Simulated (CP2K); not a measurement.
**SiNH3Cl2 (SMILES N[SiH](Cl)Cl): MNDOD**

What is the energy difference between two shapes of SiNH3Cl2 at MNDOD? 

The results are computed with CP2K 2026.2.

3 further runs of the same task are left out: 2 that didn't finish, 1 set aside as unsound or not needed.

**1. The molecule**

The species is SiNH3Cl2 (7 atoms), meant as a singlet with charge 0. SMILES: `N[SiH](Cl)Cl`. The coordinates come from a PBE0-D4/def2-TZVP relaxation. This is one conformer, not always the lowest.

Bond lengths: N1–Si2 1.692 Å, Si2–Cl3 2.041 Å, Si2–Cl4 2.056 Å, N1–H5 1.007 Å, N1–H6 1.008 Å, Si2–H7 1.472 Å. Angles: N1–Si2–Cl3 107.5°, N1–Si2–Cl4 115.1°, Cl3–Si2–Cl4 107.0°, N1–Si2–H7 110.1°, Cl3–Si2–H7 110.9°, Cl4–Si2–H7 106.3°, Si2–N1–H5 120.6°, Si2–N1–H6 120.1°, H5–N1–H6 111.9°.

**2. Energy and forces at MNDOD**

The input, calc.inp:

```
&GLOBAL
   PROJECT calc
   RUN_TYPE ENERGY_FORCE
   PRINT_LEVEL MEDIUM
&END GLOBAL

&FORCE_EVAL
   METHOD QUICKSTEP
   &DFT
      # Quickstep
      &QS
         METHOD MNDOD
         EPS_DEFAULT 1.0E-10
         &SE
            &COULOMB
               CUTOFF [angstrom] 50
               RC_RANGE [angstrom] 0
            &END COULOMB
            &EXCHANGE
               CUTOFF [angstrom] 50
               RC_RANGE [angstrom] 0
            &END EXCHANGE
         &END SE
      &END QS
      &POISSON
         PERIODIC NONE
         POISSON_SOLVER ANALYTIC
      &END POISSON
      &SCF
         SCF_GUESS ATOMIC
         EPS_SCF 1.0E-07
         MAX_SCF 80
         ADDED_MOS 4
         &DIAGONALIZATION
            ALGORITHM STANDARD
         &END DIAGONALIZATION
         &MIXING
            METHOD DIRECT_P_MIXING
            ALPHA 0.4
         &END MIXING
      &END SCF
      # extra output
      &PRINT
         &MOMENTS
            PERIODIC F
            REFERENCE COM
            MAX_MOMENT 1
         &END MOMENTS
         &MO ON
            ENERGIES T
            OCCUPATION_NUMBERS T
            NDIGITS 6
            &EACH
               QS_SCF 0
            &END EACH
            ADD_LAST NUMERIC
         &END MO
         &HIRSHFELD OFF
         &END HIRSHFELD
      &END PRINT
   &END DFT
   # structure
   &SUBSYS
      &CELL
         ABC 18.7 19.3 18.8
         PERIODIC NONE
      &END CELL
      &COORD
         SCALED T
         N    0.49884492   0.56072539   0.47148936
         Si   0.51347059   0.47424352   0.47316489
         Cl   0.53803209   0.44781347   0.57539894
         Cl   0.42765775   0.41433679   0.44335638
         H    0.47001070   0.58379793   0.51006383
         H    0.49422460   0.58566321   0.42461702
         H    0.57234225   0.45615544   0.42460106
      &END COORD
   &END SUBSYS
   &PRINT
      &FORCES ON
      &END FORCES
   &END PRINT
&END FORCE_EVAL
```

On the command line:

```bash
$ OMP_NUM_THREADS=1 cp2k.psmp calc.inp > calc.out
```

The program printed:

```text
CP2K| version string:                                       CP2K version 2026.2
[...]
 GLOBAL| Method name                                                        CP2K
[...]
 GLOBAL| Run type                                                   ENERGY_FORCE
[...]
                             - Atoms:                                          7
[...]
                             - Spherical basis functions:                     34
[...]
 Number of electrons:                                                         26
[...]
     1 P_Mix/Diag. 0.40E+00    0.0     0.72386056       -27.5608842687 -2.76E+01
[...]
    18 DIIS/Diag.  0.38E-07    0.0     0.00000006       -31.9469760653 -5.33E-14
  *** SCF run converged in    18 steps ***
  Core-core repulsion energy [eV]:                           1417.35743257001786
  Core Hamiltonian energy [eV]:                             -1437.80962009441851
  Two-electron integral energy [eV]:                        -1697.73848248806803
  Electronic energy [eV]:                                   -2286.67886133845241
  Total energy [eV]:                                         -869.32142876843477
  Atomic reference energy [eV]:                               865.58657360173731
  Heat of formation [kcal/mol]:                               -86.12781304073347
[...]
 SE_DIPOLE| Moment [Debye]          0.75728201      -2.13563153       0.40821051
 SE_DIPOLE| Derivative [a.u.]       0.00000000       0.00000000       0.00000000
 ENERGY| Total FORCE_EVAL ( QS ) energy [hartree]            -31.946976065275742
 FORCES| Atomic forces [hartree/bohr]
 FORCES|   Atom     x               y               z               |f|
 FORCES|      1 -1.34277511E-02  3.63316398E-02 -4.98313278E-03   3.90528381E-02
 FORCES|      2  3.09924168E-02 -3.90979536E-02 -1.49665454E-02   5.20881690E-02
 FORCES|      3  3.81278817E-03 -5.23166067E-03  1.14323593E-02   1.31379780E-02
 FORCES|      4 -1.00977808E-02 -6.69176473E-03 -3.70568035E-03   1.26679501E-02
 FORCES|      5  1.09159743E-03  5.82287134E-03 -2.07100351E-03   6.27586417E-03
 FORCES|      6  8.04025125E-04  5.11603620E-03  3.09230674E-03   6.03180269E-03
 FORCES|      7 -1.31752956E-02  3.75083169E-03  1.12016960E-02   1.76956250E-02
 FORCES| Sum     1.76941795E-16 -3.88578059E-16 -2.77555756E-16
 FORCES| Total atomic force                                       5.09252888E-16
[...]
```

It took 0.22 s on 1 thread of Arm Neoverse V2, shared host.

**3. The distorted shape, same level**

The input, job.inp:

```
&GLOBAL
   PROJECT job
   RUN_TYPE ENERGY_FORCE
   PRINT_LEVEL MEDIUM
&END GLOBAL

&FORCE_EVAL
   METHOD QS
   &DFT
      CHARGE 0
      MULTIPLICITY 1
      &QS
         METHOD MNDOD
         EPS_DEFAULT 1.0E-10
         &SE
            &COULOMB
               CUTOFF [angstrom] 50
               RC_RANGE [angstrom] 0
            &END COULOMB
            &EXCHANGE
               CUTOFF [angstrom] 50
               RC_RANGE [angstrom] 0
            &END EXCHANGE
         &END SE
      &END QS
      &POISSON
         PERIODIC NONE
         POISSON_SOLVER ANALYTIC
      &END POISSON
      &SCF
         SCF_GUESS ATOMIC
         EPS_SCF 1.0E-07
         MAX_SCF 80
         ADDED_MOS 4
         &DIAGONALIZATION
            ALGORITHM STANDARD
         &END DIAGONALIZATION
         &MIXING
            METHOD DIRECT_P_MIXING
            ALPHA 0.4
         &END MIXING
      &END SCF
      &PRINT
         &MOMENTS
            PERIODIC F
            REFERENCE COM
            MAX_MOMENT 1
         &END MOMENTS
         &MO ON
            ENERGIES T
            OCCUPATION_NUMBERS T
            NDIGITS 6
            &EACH
               QS_SCF 0
            &END EACH
            ADD_LAST NUMERIC
         &END MO
         &HIRSHFELD OFF
         &END HIRSHFELD
      &END PRINT
   &END DFT
   &SUBSYS
      &CELL
         ABC [angstrom] 18.8 19.3 18.9
         PERIODIC NONE
      &END CELL
      &COORD
         SCALED T
         N    0.50286622   0.55755039   0.47188339
         Si   0.51676856   0.47266894   0.47477778
         Cl   0.54064915   0.45133899   0.57651921
         Cl   0.42677766   0.41491376   0.44737889
         H    0.47469883   0.58398111   0.50901497
         H    0.49996277   0.58508624   0.42552206
         H    0.57322234   0.45349277   0.42348079
      &END COORD
   &END SUBSYS
   &PRINT
      &FORCES ON
      &END FORCES
   &END PRINT
&END FORCE_EVAL
```

On the command line:

```bash
$ OMP_NUM_THREADS=1 cp2k.psmp job.inp > job.out
```

The program printed:

```text
CP2K| version string:                                       CP2K version 2026.2
[...]
 GLOBAL| Method name                                                        CP2K
[...]
 GLOBAL| Run type                                                   ENERGY_FORCE
[...]
                             - Atoms:                                          7
[...]
                             - Spherical basis functions:                     34
[...]
 Number of electrons:                                                         26
[...]
     1 P_Mix/Diag. 0.40E+00    0.0     0.71686379       -27.5614595145 -2.76E+01
[...]
    18 DIIS/Diag.  0.50E-07    0.0     0.00000006       -31.9420360147 -5.33E-14
  *** SCF run converged in    18 steps ***
  Core-core repulsion energy [eV]:                           1420.98887013025114
  Core Hamiltonian energy [eV]:                             -1438.43463003660122
  Two-electron integral energy [eV]:                        -1703.48248649700872
  Electronic energy [eV]:                                   -2290.17587328510535
  Total energy [eV]:                                         -869.18700315485444
  Atomic reference energy [eV]:                               865.58657360173731
  Heat of formation [kcal/mol]:                               -83.02788450332422
[...]
 SE_DIPOLE| Moment [Debye]          0.25173537      -2.31836604       0.19834531
 SE_DIPOLE| Derivative [a.u.]       0.00000000       0.00000000       0.00000000
 ENERGY| Total FORCE_EVAL ( QS ) energy [hartree]            -31.942036014659855
 FORCES| Atomic forces [hartree/bohr]
 FORCES|   Atom     x               y               z               |f|
 FORCES|      1 -2.37133763E-02  8.25876858E-02 -1.71339715E-02   8.76163400E-02
 FORCES|      2  1.96977795E-02 -6.14069888E-02 -3.04162562E-02   7.13019595E-02
 FORCES|      3  7.52916759E-03 -1.12540404E-02  2.15652645E-02   2.54637472E-02
 FORCES|      4  1.67072523E-03 -1.53668447E-03  2.10149607E-04   2.27966770E-03
 FORCES|      5  5.51018704E-03 -3.04558460E-03 -2.09200699E-03   6.63432288E-03
 FORCES|      6  4.59918529E-03 -7.96405238E-03  1.16269781E-02   1.48244816E-02
 FORCES|      7 -1.52936684E-02  2.61966485E-03  1.62398425E-02   2.24608865E-02
 FORCES| Sum    -9.85322934E-16  7.77156117E-16 -4.44089210E-16
 FORCES| Total atomic force                                       1.33118299E-15
[...]
```

It took 0.22 s on 1 thread of Arm Neoverse V2, shared host.

**4. What came out**

At MNDOD:

| quantity | value |
| --- | --- |
| first shape: total energy | -31.94698 Eh |
| first shape: dipole moment | 2.30 D |
| first shape: HOMO energy | -11.51 eV |
| first shape: LUMO energy | 0.38 eV |
| first shape: HOMO–LUMO gap | 11.89 eV |
| first shape: heat of formation at this unrelaxed shape | -86.1 kcal/mol |
| first shape: largest force on an atom | 2.678 eV/Å |
| distorted shape: total energy | -31.94204 Eh |
| distorted shape: dipole moment | 2.34 D |
| distorted shape: HOMO energy | -11.46 eV |
| distorted shape: LUMO energy | 0.36 eV |
| distorted shape: HOMO–LUMO gap | 11.82 eV |
| distorted shape: heat of formation at this unrelaxed shape | -83.0 kcal/mol |
| distorted shape: largest force on an atom | 4.505 eV/Å |
| energy change with the atoms displaced | 0.134 eV |

In words: With the atoms displaced the energy rises by 0.13 eV (3.1 kcal/mol). The first shape isn't relaxed at this level, so the change isn't measured from a minimum. The largest force (first shape) is 2.68 eV/Å: the shape isn't a stationary point for this species at this level.
